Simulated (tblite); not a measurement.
# C2H7BrGeO (SMILES CC[O][GeH2][Br]): GFN2-xTB

What is the energy change on altering one bond length of C2H7BrGeO at GFN2-xTB? 

The calculation is run with tblite 0.8.0.

5 further runs of the same task are left out: 5 set aside as unsound or not needed.

## 1. The system as given

The species is C2H7BrGeO (12 atoms), meant as a singlet with charge 0. SMILES: `CC[O][GeH2][Br]`. The shape comes from GFN2-xTB, which is rough for such elements, and wasn't checked as a minimum. This is one conformer, not always the lowest.

Bond lengths: C1–C2 1.519 Å, C2–O3 1.419 Å, O3–Ge4 1.730 Å, Ge4–Br5 2.274 Å, C1–H6 1.087 Å, C1–H7 1.087 Å, C1–H8 1.087 Å, C2–H9 1.096 Å, C2–H10 1.098 Å, Ge4–H11 1.498 Å, Ge4–H12 1.516 Å. Some angles: C1–C2–O3 108.7°, C2–O3–Ge4 130.5°, O3–Ge4–Br5 108.3°, C1–C2–H9 110.2°, C1–C2–H10 110.0°, O3–C2–H9 109.4°, O3–C2–H10 110.4°, C2–C1–H6 109.7°, C2–C1–H7 110.1°, C2–C1–H8 109.9°.

## 2. Energy and one-electron properties at GFN2-xTB

Input file molecule.xyz:

```xyz
12
start geometry
C     -0.863990     0.881800     1.511120
C     -0.630060     0.500190     0.059240
O      0.161050    -0.677740     0.021200
Ge     1.125820    -1.343040    -1.250910
Br     2.409840     0.321420    -2.118670
H     -1.493570     1.766330     1.560170
H      0.084650     1.090400     1.999490
H     -1.352650     0.064420     2.034780
H     -1.586970     0.311600    -0.440590
H     -0.121420     1.318860    -0.466480
H      1.958710    -2.340420    -0.506570
H      0.308600    -1.893820    -2.402760
```

Input file job.py:

```python
import json
import numpy as np
from tblite.interface import Calculator
from tblite.interface import symbols_to_numbers

symbols = list(map(str, np.loadtxt("molecule.xyz", skiprows=2, usecols=0, dtype=str, ndmin=1)))
numbers = np.array(symbols_to_numbers(symbols))
positions = np.loadtxt("molecule.xyz", skiprows=2, usecols=(1, 2, 3), ndmin=2) / 0.529177210903

calculator = Calculator("GFN2-xTB", numbers, positions, charge=0, uhf=0)
calculator.add("bond-orders")
calculator.add("molecular-multipoles")
result = calculator.singlepoint()

thr = 0.1
print(f"total energy: {result.get('energy') * 627.5095:.8f} kcal/mol")
eps = np.atleast_2d(result.get("orbital-energies")) * 27.211386
occ = np.atleast_2d(result.get("orbital-occupations"))
filled = occ.sum(axis=0) if eps.shape[0] == 1 else occ[0]
homo = np.nonzero(filled > 0.5)[0].max()
print("  MO   occupation   energy/eV")
for i in range(max(0, homo - 4), min(eps.shape[1], homo + 5)):
    print(f"{i + 1:4d} {filled[i]:10.4f} {eps[0, i]:12.4f}")
mu = result.get("dipole") * 2.541746
print(f"Dipole moment: {np.linalg.norm(mu):.4f} D, components " + " ".join(f"{c:.4f}" for c in mu))
q = result.get("charges")
print("atom     charge    atomic energy/Eh")
for i, (s, e) in enumerate(zip(symbols, result.get("energies"))):
    print(f"{s:<2}{i + 1:<3} {q[i]:9.4f} {e:14.6f}")
bo = result.get("bond-orders")
bo = bo[..., 0] if bo.ndim == 3 else bo
print("Wiberg-Mayer bond orders above {}:".format(thr))
for i in range(len(symbols)):
    for k in range(i):
        if bo[i, k] > thr:
            print(f"  {symbols[k]}{k + 1}-{symbols[i]}{i + 1}  {bo[i, k]:.3f}")
print("traceless quadrupole (xx xy yy xz yz zz, e bohr^2):", np.round(result.get("quadrupole"), 4))
out = {k: np.asarray(result.get(k)).tolist() for k in ("energy", "gradient", "charges", "dipole", "orbital-energies", "orbital-occupations", "bond-orders", "energies", "quadrupole")}
out.update(symbols=symbols, positions=(positions * 0.529177210903).tolist())
json.dump(out, open("results.json", "w"))
```

Launch:

```bash
python job.py
```

Output:

```text
------------------------------------------------------------
  cycle        total energy    energy error   density error
------------------------------------------------------------
      1     -17.86713097457  -1.7993506E+01   3.0923937E-01
      2     -17.87939776914  -1.2266795E-02   1.9890223E-01
      3     -17.95503267463  -7.5634905E-02   1.3002533E-01
      4     -17.99319832654  -3.8165652E-02   4.9601624E-02
      5     -17.99572791072  -2.5295842E-03   4.1594237E-02
      6     -17.99454826962   1.1796411E-03   4.1926422E-02
      7     -17.99768733295  -3.1390633E-03   9.0003314E-03
      8     -17.99785951375  -1.7218080E-04   7.6058152E-03
      9     -17.99787062175  -1.1108003E-05   2.4637278E-03
     10     -17.99788452803  -1.3906272E-05   1.5220476E-03
     11     -17.99789055542  -6.0273952E-06   2.3338779E-04
     12     -17.99789062145  -6.6030097E-08   8.2549975E-05
     13     -17.99789062988  -8.4268734E-09   4.2456040E-05
     14     -17.99789063284  -2.9644980E-09   2.4606968E-05
     15     -17.99789063325  -4.0957104E-10   1.0408537E-05
------------------------------------------------------------

 total:                                   0.007 sec
total energy: -11293.84735233 kcal/mol
  MO   occupation   energy/eV
  12     2.0000     -12.6406
  13     2.0000     -12.2986
  14     2.0000     -11.8371
  15     2.0000     -11.7760
  16     2.0000     -11.7267
  17     0.0000      -4.9729
  18     0.0000      -3.9753
  19     0.0000      -3.3586
  20     0.0000      -2.3521
Dipole moment: 4.4998 D, components -3.2610 -2.6951 1.5331
atom     charge    atomic energy/Eh
C 1     -0.1127      -2.187232
C 2      0.1017      -2.167335
O 3     -0.3547      -4.082326
Ge4      0.2914      -2.033549
Br5     -0.1404      -4.163479
H 6      0.0472      -0.489107
H 7      0.0560      -0.485771
H 8      0.0541      -0.486449
H 9      0.0249      -0.489495
H 10     0.0336      -0.486332
H 11     0.0064      -0.461742
H 12    -0.0076      -0.465074
Wiberg-Mayer bond orders above 0.1:
  C1-C2  1.015
  C2-O3  0.952
  O3-Ge4  1.156
  Ge4-Br5  1.121
  C1-H6  0.983
  C1-H7  0.986
  C1-H8  0.986
  C2-H9  0.976
  C2-H10  0.970
  Ge4-H11  0.796
  Ge4-H12  0.786
traceless quadrupole (xx xy yy xz yz zz, e bohr^2): [ -5.5815 -18.6491   7.2551  21.1185  17.9792  -1.6736]
```

Run time: 0.16 s. Hardware: 1 thread of Arm Neoverse V1, shared host.

Atomic charges (e):

| atom | Mulliken |
| --- | --- |
| C1 | -0.113 |
| C2 | +0.102 |
| O3 | -0.355 |
| Ge4 | +0.291 |
| Br5 | -0.140 |
| H6 | +0.047 |
| H7 | +0.056 |
| H8 | +0.054 |
| H9 | +0.025 |
| H10 | +0.034 |
| H11 | +0.006 |
| H12 | -0.008 |

## 3. The distorted shape: energy and forces at GFN2-xTB

Input file job.py:

```python
"""GFN2-xTB energy and gradient with ASE"""
import json
import numpy as np
from ase import Atoms
from ase.units import Bohr
from tblite.ase import TBLite
from ase.units import kcal, mol as mol_
from ase.units import Debye

system = Atoms(["C", "C", "O", "Ge", "Br", "H", "H", "H", "H", "H", "H", "H"], positions=Bohr * np.array([
    [-1.632704, 1.666360, 2.855603],
    [-1.190641, 0.945222, 0.111947],
    [0.304340, -1.280743, 0.040062],
    [1.945515, -2.412487, -2.123929],
    [4.371961, 0.732887, -3.763758],
    [-2.822438, 3.337880, 2.948294],
    [0.159965, 2.060557, 3.778488],
    [-2.556138, 0.121736, 3.845177],
    [-2.998939, 0.588839, -0.832594],
    [-0.229451, 2.492284, -0.881519],
    [3.519449, -4.297262, -0.717331],
    [0.401193, -3.453310, -4.300610],
]))
start = system.get_positions()

system.calc = TBLite(method="GFN2-xTB", multiplicity=1)
print(f"E: {system.get_potential_energy() / (kcal / mol_):.6f} kcal/mol")
print(f"Dipole: {np.linalg.norm(system.get_dipole_moment()) / Debye:.4f} D")
for a, q in zip(system, system.get_charges()):
    print(f"{a.symbol}{a.index + 1} {q:+.4f}")
print("Forces (eV/angstrom):")
for a, F in zip(system, system.get_forces()):
    print(f"{a.symbol:<2} {F[0]:11.6f} {F[1]:11.6f} {F[2]:11.6f}")
json.dump(dict(energy=system.get_potential_energy(), forces=system.get_forces().tolist(), dipole=system.get_dipole_moment().tolist(), charges=system.get_charges().tolist(),
               symbols=system.get_chemical_symbols(), start=start.tolist(), final=system.positions.tolist()), open("results.json", "w"))
```

Launch:

```bash
python job.py
```

Output:

```text
------------------------------------------------------------
  cycle        total energy    energy error   density error
------------------------------------------------------------
      1     -17.86453251581  -1.8008420E+01   3.2251478E-01
      2     -17.87636558427  -1.1833068E-02   2.0472566E-01
      3     -17.94020297281  -6.3837389E-02   1.3763282E-01
      4     -17.97670090063  -3.6497928E-02   5.9227881E-02
      5     -17.98180186896  -5.1009683E-03   4.2236616E-02
      6     -17.98103331549   7.6855347E-04   4.0269888E-02
      7     -17.98391556123  -2.8822457E-03   8.7951442E-03
      8     -17.98408312914  -1.6756791E-04   6.3180466E-03
      9     -17.98409406608  -1.0936936E-05   2.1142807E-03
     10     -17.98410328180  -9.2157229E-06   1.4382951E-03
     11     -17.98410812956  -4.8477575E-06   1.9771521E-04
     12     -17.98410816907  -3.9510404E-08   8.6390603E-05
     13     -17.98410817916  -1.0092233E-08   5.5134500E-05
     14     -17.98410818150  -2.3370852E-09   2.9414005E-05
     15     -17.98410818209  -5.9021588E-10   8.2005254E-06
------------------------------------------------------------

 total:                                   0.006 sec
E: -11285.198264 kcal/mol
Dipole: 5.0108 D
C1 -0.1155
C2 +0.0990
O3 -0.3199
Ge4 +0.2966
Br5 -0.1552
H6 +0.0497
H7 +0.0576
H8 +0.0546
H9 +0.0280
H10 +0.0400
H11 -0.0103
H12 -0.0246
Forces (eV/angstrom):
C    -0.048924    0.075038   -0.032297
C    -0.285656    0.185234    0.333495
O    -2.711636    2.015104    3.437685
Ge    2.784805   -2.155129   -3.452643
Br    0.108011    0.048517   -0.097550
H     0.009622   -0.001944    0.019249
H    -0.005405   -0.000848   -0.007862
H    -0.003180   -0.001914    0.004285
H     0.020044    0.001405    0.002035
H    -0.001419   -0.025582    0.008766
H     0.071437   -0.082193   -0.108304
H     0.062301   -0.057687   -0.106858
```

Wall time 0.18 s (1 thread of Arm Neoverse V1, shared host).

## 4. Summary of results

At GFN2-xTB:

| quantity | value |
| --- | --- |
| first shape: total energy | -17.99789 Eh |
| first shape: dipole moment | 4.50 D |
| first shape: HOMO energy | -11.73 eV |
| first shape: LUMO energy | -4.97 eV |
| first shape: HOMO–LUMO gap | 6.75 eV |
| first shape: largest force on an atom | 0.021 eV/Å |
| distorted shape: total energy | -17.98411 Eh |
| distorted shape: dipole moment | 5.01 D |
| distorted shape: largest force on an atom | 4.932 eV/Å |
| energy change with the O3–Ge4 bond shortened from 1.730 to 1.557 Å | 0.375 eV |

**Reading.** With the O3–Ge4 bond shortened from 1.730 to 1.557 Å the energy rises by 0.38 eV (36.2 kJ/mol). Mulliken charges (first shape) run from -0.35 on O3 to +0.29 on Ge4. Mulliken charges (distorted shape) run from -0.32 on O3 to +0.30 on Ge4.
